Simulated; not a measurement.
# InTeO2: a trial structure relaxed, part 3 of 4

Where does this trial cell of InTeO2 go when cell and atoms are let free?

DFT PBE, scalar-relativistic, plane waves, PAW. The steps go on from the part before.

## 5. Final relaxation

The end of the coarse run is made exact in the group found at a tolerance of 0.06 Å and reduced to its primitive cell.

input.yaml reads:

```yaml
crystal:
  lattice:
    - [4.6693003844, 0.0, 0.0]
    - [0.0, 4.6693003844, 0.0]
    - [0.0, 0.0, 3.3171550739]
  atoms:
    - { symbol: In, position: [0.5, 0.5, 0.0] }
    - { symbol: Te, position: [0.0, 0.0, 0.0] }
    - { symbol: O, position: [0.0, 0.5, 0.0] }
    - { symbol: O, position: [0.5, 0.0, 0.0] }
basis:
  ecutwfc: 420
kpoints:
  mp_grid: { grid: [10, 10, 14] }
hamiltonian:
  xc: pbe
scf:
  occupations: { method: gaussian, width: 0.1 }
output:
  forces: true
  stress: true
  eigenvalues: true
relax:
  adjacent_minimum: "off"
  f_tol: 0.01
  max_steps: 80
  cell: { stress_tol: 0.05 }
```

Command:

```sh
$ dft run input.yaml --threads 1 --pin off --max-ram 2560MiB --backend cpu --events-out ev --progress --plain --runs-dir out
```

Output:

```text
Warning: RAYON_NUM_THREADS=1 ignored (pool sized by the plan → 1); use --threads N
Engine: dft, x86_64-unknown-linux-gnu
Pseudopotentials: kind: paw
Pseudopotential: In, paw, valence charge 13, recommended cutoff 420 eV (normal), In.paw
Pseudopotential: Te, paw, valence charge 16, recommended cutoff 420 eV (normal), Te.paw
Pseudopotential: O, paw, valence charge 6, recommended cutoff 420 eV (normal), O.paw
Functional definition: PBE
  parameter kappa = 0.804
  parameter beta = 0.06672455060314922
  exchange = pbe_x(kappa = kappa, mu = beta*pi^2/3)
  correlation = pbe_c(beta = beta)
Crystal: 4 atoms, lattice volume = 72.322 Å³
Basis set: ecut = 420 eV, 1435 PW (Γ), exchange–correlation on 64×64×48 points (8 copies of the dense FFT grid, shifted against one another)
Bands: 25, of which v1, the nominal top of the filled ones, is band 21 counted from 1 (20 counted from 0)
Symmetry: 16 space group operations
Space group: P4/mmm (ITA 123), of the structure as read, at distance tolerance 4.2e-5 Å
k-points: 168 of 1400
Non-local potential: In, projectors of the file, l = 0: 2, l = 1: 2, l = 2: 2, l = 3: 2
Non-local potential: Te, projectors of the file, l = 0: 2, l = 1: 2, l = 2: 2, l = 3: 2
Non-local potential: O, projectors of the file, l = 0: 2, l = 1: 2, l = 2: 1
PAW form: soft (Blöchl's): semilocal exchange-correlation on the pseudo side does not see the compensation charge
PAW one-centre angular grid: In, 590 points (default); XC on 64 Gauss nodes
PAW one-centre angular grid: Te, 590 points (default); XC on 64 Gauss nodes
PAW one-centre angular grid: O, 110 points (default); XC on 64 Gauss nodes
Initial density: superposition of atomic densities (neutral atoms: chi_scale 0, normalization atom), corrected by the library's trained network
Initial wavefunctions: pseudopotential atomic-orbital guess
Functional: x = pbe(κ = 0.804, μ = 0.2195149727645171), c = pbe(β = 0.06672455060314922)
SCF iter   1: F=—  HF=-13709.356732 eV  |F-HF|=—  |Δ(HF+E_count)|=         —  Δρ=4.30e-3  dr2=4.18e-2  ethr=1.77e-3  ⟨swp⟩=6.1  Hψ=20390  notcnv=0
preconditioner: auto → Kerker (q_TF=auto, 2.482 Å⁻¹)  [metal: Δε(μ)=0.016 eV  Ē_g=12.764 eV  σ=0.100 eV  W_gap=0.09  n_scr=18 (ndim 8)  ℏωp=24.3 eV  f_vac=0.002  D(μ)=1.94/eV (n_scr^D=10)]
SCF iter   2: F=—  HF=-13709.351349 eV  |F-HF|=—  |Δ(HF+E_count)|=   5.38e-3  Δρ=2.69e-3  dr2=1.67e-2  ethr=1.02e-4  ⟨swp⟩=1.0  Hψ=5549  notcnv=0
SCF iter   3: F=—  HF=-13709.348087 eV  |F-HF|=—  |Δ(HF+E_count)|=   3.26e-3  Δρ=4.06e-4  dr2=1.32e-4  ethr=4.08e-5  ⟨swp⟩=1.6  Hψ=4267  notcnv=0
SCF iter   4: F=—  HF=-13709.348128 eV  |F-HF|=—  |Δ(HF+E_count)|=   4.07e-5  Δρ=1.84e-4  dr2=1.60e-5  ethr=3.21e-7  ⟨swp⟩=2.5  Hψ=7614  notcnv=0
SCF iter   5: F=—  HF=-13709.348009 eV  |F-HF|=—  |Δ(HF+E_count)|=   1.20e-4  Δρ=4.95e-5  dr2=3.05e-6  ethr=3.89e-8  ⟨swp⟩=2.0  Hψ=5389  notcnv=0
SCF iter   6: F=-13709.348010 eV  HF=-13709.348010 eV  |F-HF|=5.70e-8  |Δ(HF+E_count)|=   1.63e-6  Δρ=1.10e-5  dr2=8.81e-8  ethr=2.44e-10  ⟨swp⟩=5.7  Hψ=21876  notcnv=0
SCF 1 converged in 6 iterations: F = -13709.348010 eV  dr2 = 8.81e-8
relax step   1: F+E_penalty+E_count = -13709.34801025 eV  Δ(F+E_penalty+E_count) = +0.000e0 eV  max|allowed force component| = 1.191e-28 eV/Å  Δτ_max = 0.0000 Å  P = -0.543 GPa  Ω = 72.322 Å³  (6 SCF iters, dr2 threshold 1.00e-7 eV, accepted)
Crystal: 4 atoms, lattice volume = 70.653 Å³
Basis set: ecut = 420 eV, 1403 PW (Γ), exchange–correlation on 64×64×48 points (8 copies of the dense FFT grid, shifted against one another)
Initial density: handed on by an earlier stage of this run
Initial wavefunctions: those handed on with the density
iter 1 solved again at ethr=2.53e-5 eV; its pass at ethr=3.10e-3 eV (dr2=1.04e-2 eV) is discarded
SCF iter   1: F=—  HF=-13709.355707 eV  |F-HF|=—  |Δ(HF+E_count)|=         —  Δρ=2.31e-3  dr2=1.04e-2  ethr=2.53e-5  ⟨swp⟩=1.0  Hψ=24076  notcnv=0
preconditioner: auto → Kerker (q_TF=auto, 2.492 Å⁻¹)  [metal: Δε(μ)=0.010 eV  Ē_g=12.849 eV  σ=0.100 eV  W_gap=0.06  n_scr=18 (ndim 8)  ℏωp=24.6 eV  f_vac=0.000  D(μ)=2.06/eV (n_scr^D=10)]
SCF iter   2: F=—  HF=-13709.354367 eV  |F-HF|=—  |Δ(HF+E_count)|=   1.34e-3  Δρ=1.31e-3  dr2=4.02e-3  ethr=2.53e-5  ⟨swp⟩=1.0  Hψ=4200  notcnv=0
SCF iter   3: F=—  HF=-13709.353562 eV  |F-HF|=—  |Δ(HF+E_count)|=   8.05e-4  Δρ=2.27e-4  dr2=8.24e-5  ethr=9.81e-6  ⟨swp⟩=1.6  Hψ=4310  notcnv=0
SCF iter   4: F=—  HF=-13709.353443 eV  |F-HF|=—  |Δ(HF+E_count)|=   1.19e-4  Δρ=7.68e-5  dr2=5.16e-6  ethr=2.01e-7  ⟨swp⟩=2.0  Hψ=5440  notcnv=0
SCF iter   5: F=—  HF=-13709.353446 eV  |F-HF|=—  |Δ(HF+E_count)|=   2.39e-6  Δρ=2.15e-5  dr2=6.20e-7  ethr=1.26e-8  ⟨swp⟩=2.0  Hψ=6018  notcnv=0
SCF iter   6: F=-13709.353446 eV  HF=-13709.353446 eV  |F-HF|=1.05e-8  |Δ(HF+E_count)|=   1.93e-7  Δρ=6.81e-6  dr2=4.11e-8  ethr=9.76e-10  ⟨swp⟩=6.3  Hψ=18329  notcnv=0
SCF 2 converged in 6 iterations: F = -13709.353446 eV  dr2 = 4.11e-8
relax step   2: F+E_penalty+E_count = -13709.35344606 eV  Δ(F+E_penalty+E_count) = -5.436e-3 eV  max|allowed force component| = 5.857e-29 eV/Å  Δτ_max = 0.0000 Å  P = +0.356 GPa  Ω = 70.653 Å³  energy of the carried Pulay correction = +4.214e-3 eV  (6 SCF iters, dr2 threshold 4.00e-7 eV, accepted)
Crystal: 4 atoms, lattice volume = 71.374 Å³
Basis set: ecut = 420 eV, 1419 PW (Γ), exchange–correlation on 64×64×48 points (8 copies of the dense FFT grid, shifted against one another)
iter 1 solved again at ethr=5.22e-6 eV; its pass at ethr=3.10e-3 eV (dr2=2.14e-3 eV) is discarded
SCF iter   1: F=—  HF=-13709.353384 eV  |F-HF|=—  |Δ(HF+E_count)|=         —  Δρ=1.08e-3  dr2=2.15e-3  ethr=5.22e-6  ⟨swp⟩=1.9  Hψ=23096  notcnv=0
preconditioner: auto → Kerker (q_TF=auto, 2.488 Å⁻¹)  [metal: Δε(μ)=0.012 eV  Ē_g=12.806 eV  σ=0.100 eV  W_gap=0.07  n_scr=18 (ndim 8)  ℏωp=24.5 eV  f_vac=0.000  D(μ)=2.01/eV (n_scr^D=10)]
SCF iter   2: F=—  HF=-13709.353104 eV  |F-HF|=—  |Δ(HF+E_count)|=   2.81e-4  Δρ=5.83e-4  dr2=7.86e-4  ethr=5.22e-6  ⟨swp⟩=1.0  Hψ=4200  notcnv=0
SCF iter   3: F=—  HF=-13709.352949 eV  |F-HF|=—  |Δ(HF+E_count)|=   1.55e-4  Δρ=1.05e-4  dr2=2.28e-5  ethr=1.92e-6  ⟨swp⟩=1.4  Hψ=4272  notcnv=0
SCF iter   4: F=—  HF=-13709.352817 eV  |F-HF|=—  |Δ(HF+E_count)|=   1.33e-4  Δρ=3.48e-5  dr2=1.11e-6  ethr=5.56e-8  ⟨swp⟩=2.0  Hψ=5611  notcnv=0
iter 5 did not close the SCF: its close was put off for the readings that it lacked (scf_convergence_deferred on its scf_iter line)
SCF iter   5: F=-13709.352817 eV  HF=-13709.352817 eV  |F-HF|=2.75e-8  |Δ(HF+E_count)|=   5.12e-7  Δρ=1.05e-5  dr2=1.32e-7  ethr=2.71e-9  ⟨swp⟩=2.0  Hψ=5824  notcnv=0
SCF iter   6: F=-13709.352817 eV  HF=-13709.352817 eV  |F-HF|=1.06e-9  |Δ(HF+E_count)|=   5.25e-8  Δρ=3.46e-6  dr2=1.08e-8  ethr=3.22e-10  ⟨swp⟩=3.6  Hψ=18316  notcnv=0
SCF 3 converged in 6 iterations: F = -13709.352817 eV  dr2 = 1.08e-8
relax step   3: F+E_penalty+E_count = -13709.35281713 eV  Δ(F+E_penalty+E_count) = +6.289e-4 eV  max|allowed force component| = 9.348e-29 eV/Å  Δτ_max = 0.0000 Å  P = -0.022 GPa  Ω = 71.374 Å³  energy of the carried Pulay correction = +2.374e-3 eV  (6 SCF iters, dr2 threshold 4.00e-7 eV, accepted)
Crystal: 4 atoms, lattice volume = 71.311 Å³
iter 1 solved again at ethr=5.41e-8 eV; its pass at ethr=3.10e-3 eV (dr2=2.22e-5 eV) is discarded
SCF iter   1: F=—  HF=-13709.353131 eV  |F-HF|=—  |Δ(HF+E_count)|=         —  Δρ=1.16e-4  dr2=2.10e-5  ethr=5.41e-8  ⟨swp⟩=2.0  Hψ=21456  notcnv=0
preconditioner: auto → Kerker (q_TF=auto, 2.488 Å⁻¹)  [metal: Δε(μ)=0.004 eV  Ē_g=12.814 eV  σ=0.100 eV  W_gap=0.02  n_scr=18 (ndim 8)  ℏωp=24.5 eV  f_vac=0.000  D(μ)=2.02/eV (n_scr^D=10)]
SCF iter   2: F=—  HF=-13709.353000 eV  |F-HF|=—  |Δ(HF+E_count)|=   1.31e-4  Δρ=5.87e-5  dr2=7.30e-6  ethr=5.13e-8  ⟨swp⟩=1.0  Hψ=4207  notcnv=0
SCF iter   3: F=—  HF=-13709.352996 eV  |F-HF|=—  |Δ(HF+E_count)|=   3.91e-6  Δρ=1.10e-5  dr2=2.72e-7  ethr=1.78e-8  ⟨swp⟩=1.5  Hψ=4283  notcnv=0
iter 4 did not close the SCF: its close was put off for the readings that it lacked (scf_convergence_deferred on its scf_iter line)
SCF iter   4: F=-13709.352996 eV  HF=-13709.352996 eV  |F-HF|=3.88e-9  |Δ(HF+E_count)|=   3.13e-8  Δρ=3.34e-6  dr2=9.97e-9  ethr=6.63e-10  ⟨swp⟩=2.0  Hψ=5708  notcnv=0
iter 5 did not close the SCF: its close was put off for the readings that it lacked (scf_convergence_deferred on its scf_iter line)
SCF iter   5: F=-13709.352996 eV  HF=-13709.352996 eV  |F-HF|=5.35e-10  |Δ(HF+E_count)|=   4.73e-9  Δρ=1.21e-6  dr2=1.41e-9  ethr=2.43e-11  ⟨swp⟩=2.0  Hψ=7041  notcnv=0
SCF iter   6: F=-13709.352996 eV  HF=-13709.352996 eV  |F-HF|=3.09e-11  |Δ(HF+E_count)|=  8.46e-10  Δρ=3.09e-7  dr2=8.50e-11  ethr=3.44e-12  ⟨swp⟩=2.2  Hψ=14030  notcnv=0
SCF 4 converged in 6 iterations: F = -13709.352996 eV  dr2 = 8.50e-11
relax step   4: F+E_penalty+E_count = -13709.35299561 eV  Δ(F+E_penalty+E_count) = -1.785e-4 eV  max|allowed force component| = 9.742e-29 eV/Å  Δτ_max = 0.0000 Å  P = -0.004 GPa  Ω = 71.311 Å³  energy of the carried Pulay correction = +2.537e-3 eV  (6 SCF iters, dr2 threshold 1.28e-8 eV, accepted)
Initial wavefunctions: pseudopotential atomic-orbital guess (no wavefunctions were taken with the density)
iter 1 solved again at ethr=2.98e-8 eV; its pass at ethr=3.10e-3 eV (dr2=1.22e-5 eV) is discarded
SCF iter   1: F=—  HF=-13709.350861 eV  |F-HF|=—  |Δ(HF+E_count)|=         —  Δρ=1.02e-4  dr2=1.13e-6  ethr=2.98e-8  ⟨swp⟩=4.1  Hψ=33114  notcnv=0
preconditioner: auto → Kerker (q_TF=auto, 2.488 Å⁻¹)  [metal: Δε(μ)=0.014 eV  Ē_g=12.814 eV  σ=0.100 eV  W_gap=0.08  n_scr=18 (ndim 8)  ℏωp=24.5 eV  f_vac=0.000  D(μ)=2.02/eV (n_scr^D=10)]
SCF iter   2: F=—  HF=-13709.350733 eV  |F-HF|=—  |Δ(HF+E_count)|=   1.29e-4  Δρ=5.00e-5  dr2=2.18e-7  ethr=2.75e-9  ⟨swp⟩=2.0  Hψ=6822  notcnv=0
SCF iter   3: F=—  HF=-13709.350733 eV  |F-HF|=—  |Δ(HF+E_count)|=   7.73e-7  Δρ=7.48e-6  dr2=1.33e-8  ethr=5.31e-10  ⟨swp⟩=2.0  Hψ=6816  notcnv=0
SCF iter   4: F=—  HF=-13709.350733 eV  |F-HF|=—  |Δ(HF+E_count)|=   1.65e-8  Δρ=7.17e-7  dr2=2.21e-10  ethr=3.24e-11  ⟨swp⟩=2.0  Hψ=5382  notcnv=0
SCF iter   5: F=—  HF=-13709.350733 eV  |F-HF|=—  |Δ(HF+E_count)|=  4.37e-11  Δρ=1.97e-7  dr2=4.64e-11  ethr=1.00e-12  ⟨swp⟩=2.6  Hψ=6784  notcnv=0
SCF iter   6: F=-13709.350733 eV  HF=-13709.350733 eV  |F-HF|=5.46e-12  |Δ(HF+E_count)|=  3.64e-12  Δρ=7.48e-8  dr2=7.49e-12  ethr=1.00e-12  ⟨swp⟩=4.9  Hψ=16713  notcnv=0
SCF 5 converged in 6 iterations: F = -13709.350733 eV  dr2 = 7.49e-12
relax step   5: F+E_penalty+E_count = -13709.35073336 eV  Δ(F+E_penalty+E_count) = +2.262e-3 eV  max|allowed force component| = 1.369e-28 eV/Å  Δτ_max = 0.0000 Å  P = -0.055 GPa  Ω = 71.311 Å³  stress off target by 8.89e-2 GPa  SCF on the basis re-selected at this cell (its energy is not comparable with the rows above)  (6 SCF iters)
basis re-selected at this cell: Δ(F+E_penalty+E_count) = +2.262e-3 eV, ΔP = -0.052 GPa vs the last step (what re-selecting the basis moved, of the pressure what is left beyond the Pulay correction that the steps carried, after the strain that the cell walked since its last selection, with what the two solves' SCF thresholds leave and, on support functions, any second-order correction that the steps lacked; it is no measure of the basis error at this ecutwfc). This SCF's stress stands 8.89e-2 GPa from its target on what of the cell is left free (relax.cell.stress_tol is 5.00e-2 GPa) and its largest allowed force component is 1.37e-28 eV/Å (relax.f_tol is 1.00e-2 eV/Å): not within both, so this SCF does not close the relaxation
Crystal: 4 atoms, lattice volume = 71.217 Å³
iter 1 solved again at ethr=8.26e-8 eV; its pass at ethr=3.10e-3 eV (dr2=3.39e-5 eV) is discarded
SCF iter   1: F=—  HF=-13709.351135 eV  |F-HF|=—  |Δ(HF+E_count)|=         —  Δρ=1.28e-4  dr2=3.23e-5  ethr=8.26e-8  ⟨swp⟩=2.0  Hψ=21405  notcnv=0
preconditioner: auto → Kerker (q_TF=auto, 2.488 Å⁻¹)  [metal: Δε(μ)=0.008 eV  Ē_g=12.818 eV  σ=0.100 eV  W_gap=0.04  n_scr=18 (ndim 8)  ℏωp=24.5 eV  f_vac=0.000  D(μ)=2.02/eV (n_scr^D=10)]
SCF iter   2: F=—  HF=-13709.351003 eV  |F-HF|=—  |Δ(HF+E_count)|=   1.33e-4  Δρ=7.18e-5  dr2=1.23e-5  ethr=7.89e-8  ⟨swp⟩=1.0  Hψ=4200  notcnv=0
SCF iter   3: F=—  HF=-13709.350995 eV  |F-HF|=—  |Δ(HF+E_count)|=   7.27e-6  Δρ=1.26e-5  dr2=3.06e-7  ethr=2.99e-8  ⟨swp⟩=1.4  Hψ=4282  notcnv=0
iter 4 did not close the SCF: its close was put off for the readings that it lacked (scf_convergence_deferred on its scf_iter line)
SCF iter   4: F=-13709.350995 eV  HF=-13709.350995 eV  |F-HF|=5.60e-9  |Δ(HF+E_count)|=   2.13e-8  Δρ=4.40e-6  dr2=1.81e-8  ethr=7.47e-10  ⟨swp⟩=2.0  Hψ=5681  notcnv=0
iter 5 did not close the SCF: its close was put off for the readings that it lacked (scf_convergence_deferred on its scf_iter line)
SCF iter   5: F=-13709.350995 eV  HF=-13709.350995 eV  |F-HF|=5.53e-10  |Δ(HF+E_count)|=   7.57e-9  Δρ=1.46e-6  dr2=2.38e-9  ethr=4.41e-11  ⟨swp⟩=2.1  Hψ=6429  notcnv=0
SCF iter   6: F=-13709.350995 eV  HF=-13709.350995 eV  |F-HF|=5.28e-11  |Δ(HF+E_count)|=  9.44e-10  Δρ=4.14e-7  dr2=1.88e-10  ethr=5.80e-12  ⟨swp⟩=2.3  Hψ=14283  notcnv=0
SCF 6 converged in 6 iterations: F = -13709.350995 eV  dr2 = 1.88e-10
relax step   6: F+E_penalty+E_count = -13709.35099543 eV  Δ(F+E_penalty+E_count) = -2.621e-4 eV  max|allowed force component| = 1.077e-28 eV/Å  Δτ_max = 0.0000 Å  P = -0.003 GPa  Ω = 71.217 Å³  energy of the carried Pulay correction = +2.369e-4 eV  (6 SCF iters, dr2 threshold 1.97e-8 eV, accepted)
iter 1 solved again at ethr=2.98e-8 eV; its pass at ethr=3.10e-3 eV (dr2=1.22e-5 eV) is discarded
SCF iter   1: F=—  HF=-13709.350888 eV  |F-HF|=—  |Δ(HF+E_count)|=         —  Δρ=1.13e-5  dr2=1.71e-8  ethr=2.98e-8  ⟨swp⟩=4.1  Hψ=32848  notcnv=0
preconditioner: auto → Kerker (q_TF=auto, 2.488 Å⁻¹)  [metal: Δε(μ)=0.005 eV  Ē_g=12.817 eV  σ=0.100 eV  W_gap=0.03  n_scr=18 (ndim 8)  ℏωp=24.5 eV  f_vac=0.000  D(μ)=2.02/eV (n_scr^D=10)]
SCF iter   2: F=—  HF=-13709.350757 eV  |F-HF|=—  |Δ(HF+E_count)|=   1.31e-4  Δρ=5.43e-6  dr2=3.53e-9  ethr=4.17e-11  ⟨swp⟩=3.0  Hψ=9076  notcnv=0
SCF iter   3: F=—  HF=-13709.350757 eV  |F-HF|=—  |Δ(HF+E_count)|=   6.61e-9  Δρ=2.49e-6  dr2=7.39e-10  ethr=8.62e-12  ⟨swp⟩=2.0  Hψ=6606  notcnv=0
SCF iter   4: F=—  HF=-13709.350757 eV  |F-HF|=—  |Δ(HF+E_count)|=   2.13e-9  Δρ=4.35e-7  dr2=5.28e-11  ethr=1.80e-12  ⟨swp⟩=2.0  Hψ=6788  notcnv=0
iter 5 did not close the SCF: its close was put off for the readings that it lacked (scf_convergence_deferred on its scf_iter line)
SCF iter   5: F=-13709.350757 eV  HF=-13709.350757 eV  |F-HF|=3.64e-12  |Δ(HF+E_count)|=  4.91e-11  Δρ=1.51e-7  dr2=1.26e-11  ethr=1.00e-12  ⟨swp⟩=1.0  Hψ=4200  notcnv=0
iter 6 did not close the SCF: its close was put off for the readings that it lacked (scf_convergence_deferred on its scf_iter line)
SCF iter   6: F=-13709.350757 eV  HF=-13709.350757 eV  |F-HF|=1.82e-12  |Δ(HF+E_count)|=  5.46e-12  Δρ=3.49e-8  dr2=6.08e-13  ethr=1.00e-12  ⟨swp⟩=1.0  Hψ=4200  notcnv=0
iter 7 did not close the SCF: its close was put off for the readings that it lacked (scf_convergence_deferred on its scf_iter line)
SCF iter   7: F=-13709.350757 eV  HF=-13709.350757 eV  |F-HF|=1.82e-12  |Δ(HF+E_count)|=  1.82e-12  Δρ=3.16e-9  dr2=4.68e-15  ethr=1.00e-12  ⟨swp⟩=1.0  Hψ=4200  notcnv=0
iter 8 did not close the SCF: its close was put off for the readings that it lacked (scf_convergence_deferred on its scf_iter line)
SCF iter   8: F=-13709.350757 eV  HF=-13709.350757 eV  |F-HF|=3.64e-12  |Δ(HF+E_count)|=    0.00e0  Δρ=1.14e-9  dr2=9.48e-16  ethr=1.00e-12  ⟨swp⟩=1.0  Hψ=4200  notcnv=0
SCF iter   9: F=-13709.350757 eV  HF=-13709.350757 eV  |F-HF|=0.00e0  |Δ(HF+E_count)|=    0.00e0  Δρ=3.78e-10  dr2=1.61e-16  ethr=1.00e-12  ⟨swp⟩=2.3  Hψ=11205  notcnv=0
SCF 7 converged in 9 iterations: F = -13709.350757 eV  dr2 = 1.61e-16
relax step   7: F+E_penalty+E_count = -13709.35075694 eV  Δ(F+E_penalty+E_count) = +2.385e-4 eV  max|allowed force component| = 6.705e-29 eV/Å  Δτ_max = 0.0000 Å  P = -0.006 GPa  Ω = 71.217 Å³  stress off target by 1.08e-2 GPa  SCF on the basis re-selected at this cell (its energy is not comparable with the rows above)  (9 SCF iters)
basis re-selected at this cell: Δ(F+E_penalty+E_count) = +2.385e-4 eV, ΔP = -0.003 GPa vs the last step (what re-selecting the basis moved, of the pressure what is left beyond the Pulay correction that the steps carried, after the strain that the cell walked since its last selection, with what the two solves' SCF thresholds leave and, on support functions, any second-order correction that the steps lacked; it is no measure of the basis error at this ecutwfc). This SCF's stress stands 1.08e-2 GPa from its target on what of the cell is left free (relax.cell.stress_tol is 5.00e-2 GPa) and its largest allowed force component is 6.71e-29 eV/Å (relax.f_tol is 1.00e-2 eV/Å): within both
SCF converged after 9 iterations
Free energy (F): -13709.350757 eV
Harris-Foulkes:  -13709.350757 eV  (|F-HF|=0.00e0)
Internal energy: -13709.340663 eV  (E = F + TS)
E sigma→0 (E₀):  -13709.345710 eV
Entropy (-TS):   -0.010094 eV (-2.524 meV/atom)
Fermi energy:    9.652327 eV
--- Per-component energies (eV) ---
  E_band       = -288.420830
  E_kinetic    = 768.067702
  E_local      = -2916.278049  (includes V_loc(G=0)·N_el)
  E_nonlocal   = 153.172038
  E_hartree    = 1423.953692
  E_xc         = -485.906984
  E_vxc        = -389.926184  (∫ρ·V_xc dr)
  E_paw        = -9131.010636  (= ΣΔE_a)
  E_vpaw       = -751.368169  (= ΣTr[D̂ρ^β])
  E_aug_tail   = 0.004448  (compensation charges beyond the density's cutoff)
  E_ewald      = -3521.342874
  E_smearing   = -0.010094  (= −TS)
  E_closure    = 0.000000  (closes the sum)
  Σ components = -13709.350757   (vs F -13709.350757, Δ=0.00e0)
--- Forces (eV/Å), atoms counted from 1 ---
  atom   1  In     0.00000000    -0.00000000    -0.00000000
  atom   2  Te     0.00000000     0.00000000     0.00000000
  atom   3  O     -0.00000000     0.00000000     0.00000000
  atom   4  O      0.00000000    -0.00000000    -0.00000000
  max |Σ_I F_I| component: 1.36e-28 eV/Å
--- Stress (GPa, compression-positive) ---
       -0.003409       0.000000      -0.000000
        0.000000      -0.003409      -0.000000
       -0.000000      -0.000000      -0.010818
  P = ⅓ Tr σ = -0.0059 GPa (-0.059 kbar)
--- Band table (eV; the first three rows and the last of 168) ---
  k-point 0: bands = ["-28.8838", "-28.8632", "-28.6998", "-28.6998", "-28.6659", "-9.6442", "-8.7871", "-4.8994", "-4.7480", "-4.6883", "-4.6883", "-4.1813", "-1.3378", "2.2290", "2.2290", "5.2633", "5.2633", "5.8647", "6.5564", "7.4159", "12.1649", "12.8212", "12.8212", "16.2750", "16.3144"]
  k-point 1: bands = ["-28.8838", "-28.8631", "-28.7003", "-28.7003", "-28.6637", "-9.6321", "-8.7812", "-4.8790", "-4.7472", "-4.6949", "-4.6949", "-4.1807", "-1.2922", "2.2528", "2.2528", "5.2747", "5.2747", "5.8017", "6.5631", "7.3564", "11.6802", "12.8442", "12.8442", "16.3276", "16.7955"]
  k-point 2: bands = ["-28.8837", "-28.8630", "-28.7018", "-28.7018", "-28.6577", "-9.5981", "-8.7646", "-4.8212", "-4.7449", "-4.7135", "-4.7135", "-4.1790", "-1.1571", "2.3207", "2.3207", "5.3072", "5.3072", "5.5545", "6.6551", "7.1938", "10.7173", "12.9151", "12.9151", "16.4843", "16.6037"]
  k-point 167: bands = ["-28.8833", "-28.8595", "-28.7111", "-28.7111", "-28.6214", "-8.7242", "-8.7242", "-4.8941", "-4.8646", "-4.8385", "-4.8385", "-4.7254", "-2.2639", "3.0466", "4.9719", "5.8217", "5.9387", "5.9387", "6.9962", "8.5517", "9.1388", "9.4350", "9.4350", "13.2355", "16.0709"]
--- Relaxed structure (5 steps of the walk, 5 accepted, 2 SCFs on fresh bases) ---
  F+E_penalty+E_count = -13709.35075694 eV   max|allowed force component| = 6.705e-29 eV/Å   (the final SCF, on the basis selected at the relaxed cell)
  cell:  # Å, volume = 71.2173 Å³
    - [4.663956841681334, 3.3725302824326705e-36, 0.0]
    - [3.3725302824326705e-36, 4.663956841681334, 0.0]
    - [0.0, 0.0, 3.2739832463547267]
  atoms:
    - { symbol: In, position: [0.49999999999999994, 0.49999999999999994, 0.0] }
    - { symbol: Te, position: [-2.706811346356617e-35, -1.54674934077521e-35, 0.0] }
    - { symbol: O, position: [-7.604850925478116e-35, 0.49999999999999994, 0.0] }
    - { symbol: O, position: [0.49999999999999994, 2.577915567958683e-35, 0.0] }
```

Run time: 4.4 min. Hardware: 1 thread of Intel Xeon at 2.50GHz (Skylake/Cascade Lake), shared host; peak memory 0.56 GiB.

Step by step:

| step | energy from step 1 (eV/cell) | largest force component (eV/Å) | pressure (GPa) | volume (Å³) |
| --- | --- | --- | --- | --- |
| 1 | 0.0000 | 0.0000 | -0.54 | 72.32 |
| 2 | -0.0054 | 0.0000 | 0.36 | 70.65 |
| 3 | -0.0048 | 0.0000 | -0.02 | 71.37 |
| 4 | -0.0050 | 0.0000 | 0.00 | 71.31 |
| 5 | -0.0027 | 0.0000 | -0.06 | 71.31 |
| 6 | -0.0030 | 0.0000 | 0.00 | 71.22 |
| 7 | -0.0027 | 0.0000 | -0.01 | 71.22 |

Step 1 is the start. Steps 5, 7 each repeat the geometry before them on a plane-wave basis chosen anew, so the energy can jump there without any move.

|  | before | after | change |
| --- | --- | --- | --- |
| a (Å) | 4.669 | 4.664 | -0.1 % |
| b (Å) | 4.669 | 4.664 | -0.1 % |
| c (Å) | 3.317 | 3.274 | -1.3 % |
| volume (Å³/atom) | 18.08 | 17.80 | -1.5 % |
| shortest distance (Å) | 2.335 | 2.332 | -0.1 % |
| space group (0.01 Å) | P4/mmm | P4/mmm | same |

Forces and stress were held to the start's 16 operations: a distortion of lower symmetry was not tested.

(Part 3 of 4 ends here.)
